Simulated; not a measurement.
A first try at vertical and adiabatic energies of changing the electron count of H3ISn, SMILES [SnH3][I], using the program through its Python package.

Contents of `h3isn.xyz`:
```text
5

Sn   -0.11670    0.03160   -0.07420
I     2.02470   -1.07790    1.06290
H    -1.48770    0.18290    1.07950
H    -0.61800   -0.88660   -1.44580
H     0.24760    1.67650   -0.66380
```

The script, `h3isn_adiabatic.py`:
```python
"""How H3ISn relaxes after losing an electron."""

import itertools
import logging
import sys
import warnings

import dft
from ase.data import atomic_numbers, covalent_radii
import numpy as np

logging.basicConfig(stream=sys.stdout, format="%(name)s: %(message)s")
log = logging.getLogger("dft_job")
log.setLevel(logging.INFO)

SETTINGS = {
    "basis_set": "def2-SVP",
    "xc": "b3lyp",
    "occupations": "fermi_dirac",
    "smearing_width": 0.1,
    "net_charge": 1,
}


def main() -> None:
    warnings.simplefilter("ignore", dft.DeckWarning)

    geometry = dft.Crystal.molecule_from_extxyz("h3isn.xyz")

    setup = (
        geometry.calculation()
        .basis(gaussian=SETTINGS["basis_set"])
        .functional(SETTINGS["xc"])
        .occupations(SETTINGS["occupations"], width=SETTINGS["smearing_width"])
    )
    symbols = [site.symbol for site in geometry.cartesian_sites]
    start = np.array([site.position_ang for site in geometry.cartesian_sites], dtype=float)
    rep = setup.relax(force_tolerance=0.01, max_steps=30).run().report
    end = np.array(rep["positions_ang"])

    minimum = dft.Crystal.molecule()
    for symbol, place in zip(symbols, end):
        minimum = minimum.atom(symbol, place.tolist())
    ion = minimum.calculation()
    ion = ion.basis(gaussian=SETTINGS["basis_set"])
    ion = ion.functional(SETTINGS["xc"])
    ion = ion.occupations(SETTINGS["occupations"], width=SETTINGS["smearing_width"])
    ion = ion.charge(SETTINGS["net_charge"])
    ion = ion.spin("collinear", total=1)
    vertical = ion.run().report
    settled = ion.relax(force_tolerance=0.01, max_steps=80).run().report
    log.info(f"vertical ionisation energy   {vertical['free_energy_ev'] - rep['free_energy_ev']:.3f} eV")
    log.info(f"adiabatic, no zero point     {settled['free_energy_ev'] - rep['free_energy_ev']:.3f} eV")
    log.info(f"relaxation energy of the ion {vertical['free_energy_ev'] - settled['free_energy_ev']:.3f} eV")
    ionised = np.array(settled["positions_ang"])
    # pairs closer than 1.2 times the sum of covalent radii, before or after
    radius = [covalent_radii[atomic_numbers[s]] for s in symbols]
    span = lambda where, i, j: np.linalg.norm(where[i] - where[j])
    bonded = [(i, j) for i, j in itertools.combinations(range(len(symbols)), 2) if min(span(end, i, j), span(ionised, i, j)) < 1.2 * (radius[i] + radius[j])]
    log.info("pair        before    after (A)")
    for i, j in bonded:
        print(f"{symbols[i]}{i}-{symbols[j]}{j}".ljust(10), f"{span(end, i, j):8.4f} {span(ionised, i, j):8.4f}")


if __name__ == "__main__":
    main()
```

```console
$ python h3isn_adiabatic.py
Traceback (most recent call last):
  File "h3isn_adiabatic.py", line 66, in <module>
    main()
    ~~~~^^
  File "h3isn_adiabatic.py", line 38, in main
    rep = setup.relax(force_tolerance=0.01, max_steps=30).run().report
          ~~~~~~~~~~~~~~~~~~~~~~~~~~~~~~~~~~~~~~~~~~~~~~~~~~~^^
  ...
dft.RefusalError: invalid value for `basis.gaussian`: such a run doesn't read scf.occupations; remove what it names
```
(Library frames cut from the traceback.)

Find the fault and give the corrected script.

The fault: in this program a Gaussian-basis run takes no smearing. Mended:

```diff
--- before
+++ after
@@ -18,4 +18,2 @@
     "xc": "b3lyp",
-    "occupations": "fermi_dirac",
-    "smearing_width": 0.1,
     "net_charge": 1,
@@ -33,3 +31,2 @@
         .functional(SETTINGS["xc"])
-        .occupations(SETTINGS["occupations"], width=SETTINGS["smearing_width"])
     )
@@ -37,3 +34,3 @@
     start = np.array([site.position_ang for site in geometry.cartesian_sites], dtype=float)
-    rep = setup.relax(force_tolerance=0.01, max_steps=30).run().report
+    rep = setup.relax(force_tolerance=0.01).run().report
     end = np.array(rep["positions_ang"])
@@ -46,3 +43,2 @@
     ion = ion.functional(SETTINGS["xc"])
-    ion = ion.occupations(SETTINGS["occupations"], width=SETTINGS["smearing_width"])
     ion = ion.charge(SETTINGS["net_charge"])
```

After the fix:

Running `python h3isn_adiabatic.py` prints:
```text
dft_job: vertical ionisation energy   9.632 eV
dft_job: adiabatic, no zero point     9.400 eV
dft_job: relaxation energy of the ion 0.231 eV
dft_job: pair        before    after (A)
Sn0-I1       2.7311   2.9530
Sn0-H2       1.7148   1.6994
Sn0-H3       1.7148   1.7062
Sn0-H4       1.7148   1.6994
```

What to keep in mind:
- The energies are electronic: no zero-point or thermal terms, and the basis set is short of its limit. The product may relax into another structure. Each relaxation finds its nearest minimum, which needn't be the lowest.
- def2 sets replace the cores of elements past krypton by effective core potentials.
- b3lyp holds the VWN-RPA fit, as in Gaussian; the form of ORCA and Turbomole is b3lyp5.
- Hardware and time: 3.6 min on 1 thread of Arm Neoverse V1, on a shared host, peak memory 0.35 GiB.
